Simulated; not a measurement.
# SrBeCl4: one candidate of a structure search, part 2 of 2

Aim: relax a trial structure of SrBeCl4 and see where it ends.

DFT PBE, scalar-relativistic, plane waves, PAW. Earlier steps stand in the parts before.

## 4. Final relaxation

The end of the coarse run is made exact in the group found at a tolerance of 0.06 Å and reduced to its primitive cell.

The input, input.yaml:

```yaml
crystal:
  lattice:
    - [4.1765778909, 0.0, 0.0]
    - [0.0, 4.1765778909, 0.0]
    - [0.0, 0.0, 8.8552638034]
  atoms:
    - { symbol: Sr, position: [0.5, 0.5, 0.5] }
    - { symbol: Be, position: [0.0, 0.0, 0.0] }
    - { symbol: Cl, position: [0.0, 0.0, 0.6712997243] }
    - { symbol: Cl, position: [0.5, 0.0, 0.0] }
    - { symbol: Cl, position: [0.0, 0.5, 0.0] }
    - { symbol: Cl, position: [0.0, 0.0, 0.3287002757] }
basis:
  ecutwfc: 420
kpoints:
  mp_grid: { grid: [8, 8, 4] }
hamiltonian:
  xc: pbe
scf:
  occupations: { method: gaussian, width: 0.02 }
output:
  forces: true
  stress: true
  eigenvalues: true
relax:
  adjacent_minimum: "off"
  f_tol: 0.01
  max_steps: 80
  cell: { stress_tol: 0.05 }
```

Command:

```
> dft run input.yaml --threads 1 --pin off --max-ram 2048MiB --backend cpu --events-out ev --progress --plain --runs-dir out
```

The log of the run:

```text
Warning: RAYON_NUM_THREADS=1 ignored (pool sized by the plan → 1); use --threads N
[... 10 set-up lines as earlier in the session ...]
Crystal: 6 atoms, lattice volume = 154.469 Å³
Basis set: ecut = 420 eV, 3021 PW (Γ), exchange–correlation on 60×60×120 points (8 copies of the dense FFT grid, shifted against one another)
Bands: 26, of which v1, the nominal top of the filled ones, is band 20 counted from 1 (19 counted from 0)
[... 1 set-up line as earlier in the session ...]
Space group: P4/mmm (ITA 123), of the structure as read, at distance tolerance 5.4e-5 Å
k-points: 45 of 256
[... 10 set-up lines as earlier in the session ...]
SCF iter   1: F=—  HF=-7963.495247 eV  |F-HF|=—  |Δ(HF+E_count)|=         —  Δρ=2.05e-3  dr2=1.90e-2  ethr=1.77e-3  ⟨swp⟩=10.7  Hψ=7481  notcnv=0
preconditioner: auto → Resta (q_TF=auto, 2.178 Å⁻¹)  ε∞=3.4  [insulator: Δε(μ)=1.183 eV  Ē_g=11.860 eV  σ=0.020 eV  W_gap=1.00  n_scr=30 (ndim 8)  ℏωp=18.4 eV  f_vac=0.068  D(μ)=0.00/eV (n_scr^D=0)  ε∞_Penn≈3.4]
SCF iter   2: F=—  HF=-7963.492429 eV  |F-HF|=—  |Δ(HF+E_count)|=   2.82e-3  Δρ=9.19e-4  dr2=3.93e-3  ethr=4.76e-5  ⟨swp⟩=2.8  Hψ=2320  notcnv=0  defer=62
SCF iter   3: F=—  HF=-7963.491537 eV  |F-HF|=—  |Δ(HF+E_count)|=   8.92e-4  Δρ=2.46e-4  dr2=2.85e-4  ethr=9.84e-6  ⟨swp⟩=2.0  Hψ=1750  notcnv=0  defer=64
SCF iter   4: F=—  HF=-7963.491504 eV  |F-HF|=—  |Δ(HF+E_count)|=   3.23e-5  Δρ=7.90e-5  dr2=1.94e-5  ethr=7.11e-7  ⟨swp⟩=2.2  Hψ=1762  notcnv=0  defer=64
SCF iter   5: F=—  HF=-7963.491387 eV  |F-HF|=—  |Δ(HF+E_count)|=   1.17e-4  Δρ=3.08e-5  dr2=1.86e-6  ethr=4.85e-8  ⟨swp⟩=2.0  Hψ=1837  notcnv=0  defer=64
SCF iter   6: F=-7963.491388 eV  HF=-7963.491388 eV  |F-HF|=1.24e-7  |Δ(HF+E_count)|=   8.56e-7  Δρ=5.71e-6  dr2=7.55e-8  ethr=2.50e-10  ⟨swp⟩=9.6  Hψ=6968  notcnv=0
SCF 1 converged in 6 iterations: F = -7963.491388 eV  dr2 = 7.55e-8
relax step   1: F+E_penalty+E_count = -7963.49138806 eV  Δ(F+E_penalty+E_count) = +0.000e0 eV  max|allowed force component| = 2.629e-2 eV/Å  Δτ_max = 0.0000 Å  P = +0.077 GPa  Ω = 154.469 Å³  (6 SCF iters, dr2 threshold 1.00e-7 eV, accepted)
Crystal: 6 atoms, lattice volume = 154.965 Å³
[... 2 set-up lines as earlier in the session ...]
iter 1 solved again at ethr=4.25e-7 eV; its pass at ethr=3.10e-3 eV (dr2=1.70e-4 eV) is discarded
SCF iter   1: F=—  HF=-7963.492291 eV  |F-HF|=—  |Δ(HF+E_count)|=         —  Δρ=1.96e-4  dr2=8.08e-5  ethr=4.25e-7  ⟨swp⟩=3.0  Hψ=7284  notcnv=0
preconditioner: auto → Resta (q_TF=auto, 2.177 Å⁻¹)  ε∞=4.0  [insulator: Δε(μ)=0.892 eV  Ē_g=9.776 eV  σ=0.020 eV  W_gap=1.00  n_scr=30 (ndim 8)  ℏωp=16.9 eV  f_vac=0.070  D(μ)=0.00/eV (n_scr^D=0)  ε∞_Penn≈4.0]
SCF iter   2: F=—  HF=-7963.492175 eV  |F-HF|=—  |Δ(HF+E_count)|=   1.16e-4  Δρ=1.06e-4  dr2=2.37e-5  ethr=2.02e-7  ⟨swp⟩=2.4  Hψ=1645  notcnv=0
SCF iter   3: F=—  HF=-7963.492177 eV  |F-HF|=—  |Δ(HF+E_count)|=   1.95e-6  Δρ=2.24e-5  dr2=1.47e-6  ethr=5.93e-8  ⟨swp⟩=2.0  Hψ=1890  notcnv=0
SCF iter   4: F=-7963.492179 eV  HF=-7963.492179 eV  |F-HF|=1.07e-7  |Δ(HF+E_count)|=   1.33e-6  Δρ=6.31e-6  dr2=1.18e-7  ethr=5.93e-10  ⟨swp⟩=7.2  Hψ=6089  notcnv=0
SCF 2 converged in 4 iterations: F = -7963.492179 eV  dr2 = 1.18e-7
relax step   2: F+E_penalty+E_count = -7963.49217862 eV  Δ(F+E_penalty+E_count) = -7.906e-4 eV  max|allowed force component| = 4.096e-2 eV/Å  Δτ_max = 0.0040 Å  P = +0.016 GPa  Ω = 154.965 Å³  energy of the carried Pulay correction = -9.304e-6 eV  (4 SCF iters, dr2 threshold 2.37e-7 eV, accepted)
Crystal: 6 atoms, lattice volume = 155.456 Å³
Basis set: ecut = 420 eV, 3037 PW (Γ), exchange–correlation on 60×60×120 points (8 copies of the dense FFT grid, shifted against one another)
iter 1 solved again at ethr=4.63e-7 eV; its pass at ethr=3.10e-3 eV (dr2=1.85e-4 eV) is discarded
SCF iter   1: F=—  HF=-7963.493069 eV  |F-HF|=—  |Δ(HF+E_count)|=         —  Δρ=2.08e-4  dr2=6.49e-5  ethr=4.63e-7  ⟨swp⟩=3.0  Hψ=7236  notcnv=0
preconditioner: auto → Resta (q_TF=auto, 2.176 Å⁻¹)  ε∞=4.0  [insulator: Δε(μ)=0.890 eV  Ē_g=9.776 eV  σ=0.020 eV  W_gap=1.00  n_scr=30 (ndim 8)  ℏωp=16.8 eV  f_vac=0.070  D(μ)=0.00/eV (n_scr^D=0)  ε∞_Penn≈4.0]
SCF iter   2: F=—  HF=-7963.492968 eV  |F-HF|=—  |Δ(HF+E_count)|=   1.01e-4  Δρ=1.13e-4  dr2=2.20e-5  ethr=1.62e-7  ⟨swp⟩=1.4  Hψ=1211  notcnv=0
SCF iter   3: F=—  HF=-7963.492971 eV  |F-HF|=—  |Δ(HF+E_count)|=   3.15e-6  Δρ=1.88e-5  dr2=1.14e-6  ethr=5.51e-8  ⟨swp⟩=2.1  Hψ=1926  notcnv=0
SCF iter   4: F=—  HF=-7963.492972 eV  |F-HF|=—  |Δ(HF+E_count)|=   8.24e-7  Δρ=6.97e-6  dr2=1.55e-7  ethr=2.84e-9  ⟨swp⟩=2.0  Hψ=1858  notcnv=0
SCF iter   5: F=-7963.492972 eV  HF=-7963.492972 eV  |F-HF|=2.17e-9  |Δ(HF+E_count)|=   1.16e-7  Δρ=1.86e-6  dr2=7.60e-9  ethr=2.62e-10  ⟨swp⟩=6.3  Hψ=5176  notcnv=0
SCF 3 converged in 5 iterations: F = -7963.492972 eV  dr2 = 7.60e-9
relax step   3: F+E_penalty+E_count = -7963.49297194 eV  Δ(F+E_penalty+E_count) = -7.933e-4 eV  max|allowed force component| = 4.016e-2 eV/Å  Δτ_max = 0.0048 Å  P = +0.001 GPa  Ω = 155.456 Å³  energy of the carried Pulay correction = -1.850e-5 eV  (5 SCF iters, dr2 threshold 1.05e-7 eV, accepted)
Crystal: 6 atoms, lattice volume = 157.733 Å³
Basis set: ecut = 420 eV, 3071 PW (Γ), exchange–correlation on 60×60×120 points (8 copies of the dense FFT grid, shifted against one another)
iter 1 solved again at ethr=3.51e-6 eV; its pass at ethr=3.10e-3 eV (dr2=1.40e-3 eV) is discarded
SCF iter   1: F=—  HF=-7963.495211 eV  |F-HF|=—  |Δ(HF+E_count)|=         —  Δρ=1.07e-3  dr2=1.49e-3  ethr=3.51e-6  ⟨swp⟩=3.0  Hψ=7694  notcnv=0
preconditioner: auto → Resta (q_TF=auto, 2.171 Å⁻¹)  ε∞=3.9  [insulator: Δε(μ)=0.876 eV  Ē_g=9.799 eV  σ=0.020 eV  W_gap=1.00  n_scr=30 (ndim 8)  ℏωp=16.7 eV  f_vac=0.076  D(μ)=0.00/eV (n_scr^D=0)  ε∞_Penn≈3.9]
SCF iter   2: F=—  HF=-7963.495040 eV  |F-HF|=—  |Δ(HF+E_count)|=   1.71e-4  Δρ=5.69e-4  dr2=4.98e-4  ethr=3.51e-6  ⟨swp⟩=1.4  Hψ=1199  notcnv=0
SCF iter   3: F=—  HF=-7963.495056 eV  |F-HF|=—  |Δ(HF+E_count)|=   1.68e-5  Δρ=8.51e-5  dr2=2.54e-5  ethr=1.25e-6  ⟨swp⟩=2.0  Hψ=2128  notcnv=0
SCF iter   4: F=—  HF=-7963.495030 eV  |F-HF|=—  |Δ(HF+E_count)|=   2.60e-5  Δρ=3.28e-5  dr2=3.63e-6  ethr=6.34e-8  ⟨swp⟩=2.0  Hψ=1883  notcnv=0
SCF iter   5: F=—  HF=-7963.495032 eV  |F-HF|=—  |Δ(HF+E_count)|=   1.85e-6  Δρ=9.06e-6  dr2=2.10e-7  ethr=9.08e-9  ⟨swp⟩=2.4  Hψ=1911  notcnv=0
SCF iter   6: F=-7963.495032 eV  HF=-7963.495032 eV  |F-HF|=8.06e-10  |Δ(HF+E_count)|=   5.44e-8  Δρ=2.50e-6  dr2=2.07e-8  ethr=2.52e-10  ⟨swp⟩=6.9  Hψ=5380  notcnv=0
the search or the solves at the SCF's close seem to have found levels that the self-consistency loop had missed (the run counts 1). By its estimate they hold under 1e-12 electrons; where the run keeps them, the occupations were computed again with them
SCF 4 converged in 6 iterations: F = -7963.495032 eV  dr2 = 2.07e-8
relax step   4: F+E_penalty+E_count = -7963.49503236 eV  Δ(F+E_penalty+E_count) = -2.060e-3 eV  max|allowed force component| = 4.753e-3 eV/Å  Δτ_max = 0.0280 Å  P = +0.012 GPa  Ω = 157.733 Å³  energy of the carried Pulay correction = -6.073e-5 eV  (6 SCF iters, dr2 threshold 1.01e-7 eV, accepted)
Crystal: 6 atoms, lattice volume = 158.048 Å³
iter 1 solved again at ethr=1.33e-7 eV; its pass at ethr=3.10e-3 eV (dr2=5.30e-5 eV) is discarded
SCF iter   1: F=—  HF=-7963.495082 eV  |F-HF|=—  |Δ(HF+E_count)|=         —  Δρ=1.17e-4  dr2=2.35e-5  ethr=1.33e-7  ⟨swp⟩=3.0  Hψ=7227  notcnv=0
preconditioner: auto → Resta (q_TF=auto, 2.170 Å⁻¹)  ε∞=3.9  [insulator: Δε(μ)=0.918 eV  Ē_g=9.803 eV  σ=0.020 eV  W_gap=1.00  n_scr=30 (ndim 8)  ℏωp=16.7 eV  f_vac=0.074  D(μ)=0.00/eV (n_scr^D=0)  ε∞_Penn≈3.9]
SCF iter   2: F=—  HF=-7963.495046 eV  |F-HF|=—  |Δ(HF+E_count)|=   3.53e-5  Δρ=5.89e-5  dr2=5.98e-6  ethr=5.88e-8  ⟨swp⟩=2.1  Hψ=1516  notcnv=0
SCF iter   3: F=—  HF=-7963.495045 eV  |F-HF|=—  |Δ(HF+E_count)|=   1.31e-6  Δρ=1.33e-5  dr2=4.61e-7  ethr=1.50e-8  ⟨swp⟩=2.1  Hψ=1869  notcnv=0
SCF iter   4: F=—  HF=-7963.495049 eV  |F-HF|=—  |Δ(HF+E_count)|=   4.10e-6  Δρ=3.29e-6  dr2=3.02e-8  ethr=1.15e-9  ⟨swp⟩=2.0  Hψ=1893  notcnv=0
SCF iter   5: F=—  HF=-7963.495049 eV  |F-HF|=—  |Δ(HF+E_count)|=   4.06e-8  Δρ=1.09e-6  dr2=2.88e-9  ethr=7.56e-11  ⟨swp⟩=2.4  Hψ=1956  notcnv=0
SCF iter   6: F=—  HF=-7963.495049 eV  |F-HF|=—  |Δ(HF+E_count)|=   3.04e-9  Δρ=2.50e-7  dr2=2.74e-10  ethr=7.20e-12  ⟨swp⟩=2.1  Hψ=1663  notcnv=0
SCF iter   7: F=-7963.495049 eV  HF=-7963.495049 eV  |F-HF|=8.19e-12  |Δ(HF+E_count)|=  2.89e-10  Δρ=6.32e-8  dr2=9.72e-12  ethr=1.00e-12  ⟨swp⟩=5.0  Hψ=4799  notcnv=0
SCF 5 converged in 7 iterations: F = -7963.495049 eV  dr2 = 9.72e-12
relax step   5: F+E_penalty+E_count = -7963.49504929 eV  Δ(F+E_penalty+E_count) = -1.693e-5 eV  max|allowed force component| = 8.358e-4 eV/Å  Δτ_max = 0.0031 Å  P = -0.006 GPa  Ω = 158.048 Å³  energy of the carried Pulay correction = -6.653e-5 eV  (7 SCF iters, accepted)
Basis set: ecut = 420 eV, 3071 PW (Γ), exchange–correlation on 60×60×128 points (8 copies of the dense FFT grid, shifted against one another)
[... 1 set-up line as earlier in the session ...]
iter 1 solved again at ethr=1.09e-6 eV; its pass at ethr=3.10e-3 eV (dr2=4.34e-4 eV) is discarded
SCF iter   1: F=—  HF=-7963.495261 eV  |F-HF|=—  |Δ(HF+E_count)|=         —  Δρ=1.85e-5  dr2=5.78e-8  ethr=1.09e-6  ⟨swp⟩=3.1  Hψ=10551  notcnv=0
eigensolver tolerance schedule: the retry pair's looser diagonalisation over-reported the residual by 7518.28 of it (diagonalisation noise at an unbounded share of the residual, at the tolerance the schedule requests for it); recorded, not acted on — ethr = c·dr2/N_el stays at c = 1.0e-1
preconditioner: auto → Resta (q_TF=auto, 2.170 Å⁻¹)  ε∞=3.9  [insulator: Δε(μ)=0.918 eV  Ē_g=9.800 eV  σ=0.020 eV  W_gap=1.00  n_scr=30 (ndim 8)  ℏωp=16.7 eV  f_vac=0.076  D(μ)=0.00/eV (n_scr^D=0)  ε∞_Penn≈3.9]
SCF iter   2: F=—  HF=-7963.495135 eV  |F-HF|=—  |Δ(HF+E_count)|=   1.26e-4  Δρ=9.72e-6  dr2=1.75e-8  ethr=1.44e-10  ⟨swp⟩=4.1  Hψ=3470  notcnv=0
SCF iter   3: F=—  HF=-7963.495137 eV  |F-HF|=—  |Δ(HF+E_count)|=   2.37e-6  Δρ=4.50e-6  dr2=3.00e-9  ethr=4.37e-11  ⟨swp⟩=2.1  Hψ=1712  notcnv=0
SCF iter   4: F=-7963.495138 eV  HF=-7963.495138 eV  |F-HF|=4.00e-11  |Δ(HF+E_count)|=   6.22e-7  Δρ=2.08e-7  dr2=3.45e-11  ethr=1.00e-12  ⟨swp⟩=4.6  Hψ=6232  notcnv=0
SCF 6 converged in 4 iterations: F = -7963.495138 eV  dr2 = 3.45e-11
relax step   6: F+E_penalty+E_count = -7963.49513766 eV  Δ(F+E_penalty+E_count) = -8.837e-5 eV  max|allowed force component| = 8.120e-4 eV/Å  Δτ_max = 0.0000 Å  P = -0.005 GPa  Ω = 158.048 Å³  stress off target by 9.46e-3 GPa  SCF on the basis re-selected at this cell (its energy is not comparable with the rows above)  (4 SCF iters)
basis re-selected at this cell: Δ(F+E_penalty+E_count) = -8.837e-5 eV, ΔP = +0.001 GPa vs the last step (what re-selecting the basis moved, of the pressure what is left beyond the Pulay correction that the steps carried, after the strain that the cell walked since its last selection, with what the two solves' SCF thresholds leave and, on support functions, any second-order correction that the steps lacked; it is no measure of the basis error at this ecutwfc). The dense FFT grid was sized anew with the basis: this SCF ran on 30×30×64 points, the steps before it on 30×30×60, so part of this shift can come from that change (see relax.cell in the input reference). This SCF's stress stands 9.46e-3 GPa from its target on what of the cell is left free (relax.cell.stress_tol is 5.00e-2 GPa) and its largest allowed force component is 8.12e-4 eV/Å (relax.f_tol is 1.00e-2 eV/Å): within both
SCF converged after 4 iterations
Free energy (F): -7963.495138 eV
Harris-Foulkes:  -7963.495138 eV  (|F-HF|=4.00e-11)
Internal energy: -7963.495138 eV  (E = F + TS)
E sigma→0 (E₀):  -7963.495138 eV
Fermi energy:    4.951277 eV
--- Per-component energies (eV) ---
  E_band       = -223.456299
  E_kinetic    = 906.974581
  E_local      = -1781.410024  (includes V_loc(G=0)·N_el)
  E_nonlocal   = 319.487193
  E_hartree    = 515.324345
  E_xc         = -620.680178
  E_vxc        = -669.718560  (∫ρ·V_xc dr)
  E_paw        = -5391.202155  (= ΣΔE_a)
  E_vpaw       = -29.438464  (= ΣTr[D̂ρ^β])
  E_aug_tail   = 0.000358  (compensation charges beyond the density's cutoff)
  E_ewald      = -1911.989258
  E_smearing   = -0.000000  (= −TS)
  E_closure    = 0.000000  (closes the sum)
  Σ components = -7963.495138   (vs F -7963.495138, Δ=0.00e0)
--- Forces (eV/Å), atoms counted from 1 ---
  atom   1  Sr     0.00000000     0.00000000     0.00000000
  atom   2  Be    -0.00000000     0.00000000     0.00000000
  atom   3  Cl     0.00000000    -0.00000000     0.00081198
  atom   4  Cl     0.00000000    -0.00000000     0.00000000
  atom   5  Cl    -0.00000000    -0.00000000     0.00000000
  atom   6  Cl    -0.00000000     0.00000000    -0.00081198
  max |Σ_I F_I| component: 1.08e-19 eV/Å
--- Stress (GPa, compression-positive) ---
       -0.009464      -0.000000       0.000000
       -0.000000      -0.009464      -0.000000
        0.000000      -0.000000       0.004430
  P = ⅓ Tr σ = -0.0048 GPa (-0.048 kbar)
--- Band table (eV; the first three rows and the last of 45) ---
  k-point 0: bands = ["-32.7627", "-14.7090", "-14.6274", "-14.6274", "-11.8243", "-11.2437", "-10.8142", "-9.6151", "-1.6794", "-1.6794", "-0.4317", "-0.2152", "0.7618", "0.7618", "0.9894", "0.9894", "2.2891", "2.4754", "3.1528", "3.1528", "5.4098", "5.7299", "6.6189", "7.6953", "8.2265", "8.7282"]
  k-point 1: bands = ["-32.7627", "-14.7091", "-14.6274", "-14.6274", "-11.8149", "-11.2717", "-10.7943", "-9.6151", "-1.6792", "-1.6792", "-0.7879", "0.3338", "0.7485", "0.7485", "1.0037", "1.0037", "2.0189", "2.4742", "3.1527", "3.1527", "5.4170", "5.8664", "6.7383", "7.5936", "8.2267", "8.4524"]
  k-point 2: bands = ["-32.7627", "-14.7091", "-14.6274", "-14.6274", "-11.8048", "-11.2986", "-10.7763", "-9.6151", "-1.6789", "-1.6789", "-0.9461", "0.7365", "0.7365", "0.8159", "1.0166", "1.0166", "1.6239", "2.4730", "3.1527", "3.1527", "5.4242", "6.0049", "6.9049", "7.4376", "8.2249", "8.2269"]
  k-point 44: bands = ["-32.7502", "-14.7389", "-14.7389", "-14.6597", "-11.1643", "-10.7625", "-10.7625", "-10.7406", "-3.3609", "-0.4749", "-0.2451", "-0.0484", "-0.0484", "0.2574", "0.2574", "1.7092", "1.7092", "1.9552", "2.7959", "4.4921", "6.8301", "6.9994", "8.5092", "8.5092", "8.5725", "9.5210"]
--- Relaxed structure (5 steps of the walk, 5 accepted, 1 SCFs on fresh bases) ---
  F+E_penalty+E_count = -7963.49513766 eV   max|allowed force component| = 8.120e-4 eV/Å   (the final SCF, on the basis selected at the relaxed cell)
  cell:  # Å, volume = 158.0482 Å³
    - [4.161384429759812, -1.536634966886807e-33, 1.2532007732994539e-33]
    - [-1.536634966886807e-33, 4.161384429759812, -1.4616771636240359e-33]
    - [2.4186707460140165e-33, -3.099077095508719e-33, 9.12670308010448]
  atoms:
    - { symbol: Sr, position: [0.49999999999999994, 0.49999999999999994, 0.5000000000000001] }
    - { symbol: Be, position: [1.4165523997216129e-34, 1.046240354568151e-34, -1.6324786350151372e-20] }
    - { symbol: Cl, position: [1.9348691779603417e-35, -1.0288280330287095e-34, 0.6676969969837242] }
    - { symbol: Cl, position: [0.49999999999999994, 6.769790529558626e-35, -1.632478635015138e-20] }
    - { symbol: Cl, position: [-5.927694634418402e-35, 0.49999999999999994, -1.632478635015137e-20] }
    - { symbol: Cl, position: [9.428171688726769e-35, -1.2593911872061386e-34, 0.33230300301627586] }
```

It took 62 s on 1 thread of AMD EPYC 7R43 (Zen 3), shared host; peak memory 0.51 GiB.

Step by step:

```
step  E - E(step 1) (eV/cell)  largest force component (eV/Å)  pressure (GPa)  volume (Å³)
   1                   0.0000                          0.0263            0.08       154.47
   2                  -0.0008                          0.0410            0.02       154.97
   3                  -0.0016                          0.0402            0.00       155.46
   4                  -0.0036                          0.0048            0.01       157.73
   5                  -0.0037                          0.0008           -0.01       158.05
   6                  -0.0037                          0.0008            0.00       158.05
```

Step 1 is the start. Step 6 repeats the geometry before it on a plane-wave basis chosen anew for that cell, so its energy need not be comparable with the rows above.

|  | before | after | change |
| --- | --- | --- | --- |
| a (Å) | 4.177 | 4.161 | -0.4 % |
| b (Å) | 4.177 | 4.161 | -0.4 % |
| c (Å) | 8.855 | 9.127 | +3.1 % |
| volume (Å³/atom) | 25.74 | 26.34 | +2.3 % |
| shortest distance (Å) | 2.088 | 2.081 | -0.4 % |
| space group (0.01 Å) | P4/mmm | P4/mmm | same |

The run keeps the 16 symmetry operations of the start, so it could not have lowered the symmetry.

## 5. A further run, with the input changed

Edit input.yaml of step 4 so:

```diff
@@ -20,6 +20,7 @@
   occupations: { method: gaussian, width: 0.02 }
+  max_iter: 75
 output:
   forces: true
+  eigenvalues: true
   stress: true
-  eigenvalues: true
 relax:
@@ -29 +30,4 @@
   cell: { stress_tol: 0.05 }
+magnetization:
+  spin_polarized: true
+  initial_magnetization: 15
```

Command:

```
> dft run input.yaml --threads 1 --pin off --max-ram 2048MiB --backend cpu --events-out ev --progress --plain --runs-dir out
```

The log of the run, shortened:

```text
Warning: RAYON_NUM_THREADS=1 ignored (pool sized by the plan → 1); use --threads N
[...]
[... 5 set-up lines as earlier in the session ...]
[...]
Crystal: 6 atoms, lattice volume = 154.469 Å³
Basis set: ecut = 420 eV, 3021 PW (Γ), exchange–correlation on 60×60×120 points (8 copies of the dense FFT grid, shifted against one another)
Bands: 34, of which v1, the nominal top of the filled ones, is band 20 counted from 1 (19 counted from 0)
[... 2 set-up lines as earlier in the session ...]
Magnetic group: BNS 123.339 (UNI 999), of the structure as read, at distance tolerance 5.4e-5 Å
k-points: 45 of 256
[...]
Starting moments: Σ|m| = 15 μB on 6 of 6 sites
[...]
WARN: the starting moments were not kept: the SCF closed with an absolute magnetisation of 1.3e-6 μB, where they sum to 15 μB in size (6 sites). That is at most 0.1 of that sum. Measured as dr2_m measures the in/out step, that magnetisation stands 9.7e-14 eV from none, at or under the [...]
       -0.007990       0.000000       0.000000
        0.000000      -0.007990       0.000000
        0.000000       0.000000       0.004729
  P = ⅓ Tr σ = -0.0038 GPa (-0.038 kbar)
--- Band table (eV; the first three rows and the last of 90) ---
[...]
--- Relaxed structure (5 steps of the walk, 5 accepted, 1 SCFs on fresh bases) ---
  F+E_penalty+E_count = -7963.49513774 eV   max|allowed force component| = 7.242e-4 eV/Å   (the final SCF, on the basis selected at the relaxed cell)
  cell:  # Å, volume = 158.0406 Å³
    - [4.161348949836417, -1.873945081569277e-34, 6.599214726313806e-33]
    - [-1.873945081569277e-34, 4.161348949836417, 5.984912104261878e-34]
    - [1.367393271347657e-32, 1.268933009459099e-33, 9.126420808856984]
  atoms:
    - { symbol: Sr, position: [0.5, 0.5, 0.49999999999999994] }
    - { symbol: Be, position: [2.635114695042165e-35, 7.256134682901639e-35, 3.264957270030277e-20] }
    - { symbol: Cl, position: [-3.6776774472162058e-34, -9.964050894725089e-35, 0.6677022346048871] }
    - { symbol: Cl, position: [0.5, 4.842426662606678e-35, 3.264957270030277e-20] }
    - { symbol: Cl, position: [2.871531991806131e-35, 0.5, 3.2649572700302774e-20] }
    - { symbol: Cl, position: [4.968440834437381e-34, -9.964050894725089e-35, 0.3322977653951128] }
```

Run time: 3 min. Hardware: 1 thread of AMD EPYC 7R43 (Zen 3), shared host; peak memory 0.64 GiB.

## 6. Can this result be trusted?

This run ends as converged, with warnings (seeded moment not kept). Its log warns: «the starting moments were not kept: the SCF closed with an absolute magnetisation of 1.3e-6 μB, where they sum to 15 μB in size (6 sites) ...»

Look at the input: magnetization.spin_polarized is true; magnetization.initial_magnetization is 15. The risk: unrealistic starting moment. The run ends with a total moment of 0.00 μB. Here it did no harm, as the sound run's energy shows (within 1 meV an atom).

The way back: delete magnetization.spin_polarized and magnetization.initial_magnetization (the default then holds).

```
    run     ending  energy change  pressure (GPa)  gap (eV)  force (eV/Å)  cycles   time
 step 4  converged              0             0.0      0.92          0.00       -   62 s
altered  converged   0.0 meV/atom             0.0      0.92          0.00       -  3 min
```

With the changed spin polarisation the energy stays within 0.5 meV/atom: no moment survives, so both runs end on the same non-magnetic state.

## 7. What came out

The summary covers parts 1 to 2. Changes of volume or cell count from the first structure of part 1.

| quantity | value |
| --- | --- |
| symmetry at the end (tolerance 0.02 Å) | space group P4/mmm (No. 123) |
| conventional cell | a = 4.161 Å, b = 4.161 Å, c = 9.127 Å, α = 90.00°, β = 90.00°, γ = 90.00° |
| volume | 26.34 Å³/atom |
| energy over the elements (uncorrected; H, N, O, F and Cl as molecules) | -1.46 eV/atom |
| gap on the mesh | 0.92 eV |

What this shows: The space group P4/mmm (No. 123) is kept, and the volume per atom grows by 24.0 % from the first guess. A negative formation energy is needed for stability but isn't enough; other structures and compounds were not set against it here. No finished test with a distortion of lower symmetry is shown, so the end may be a saddle point.
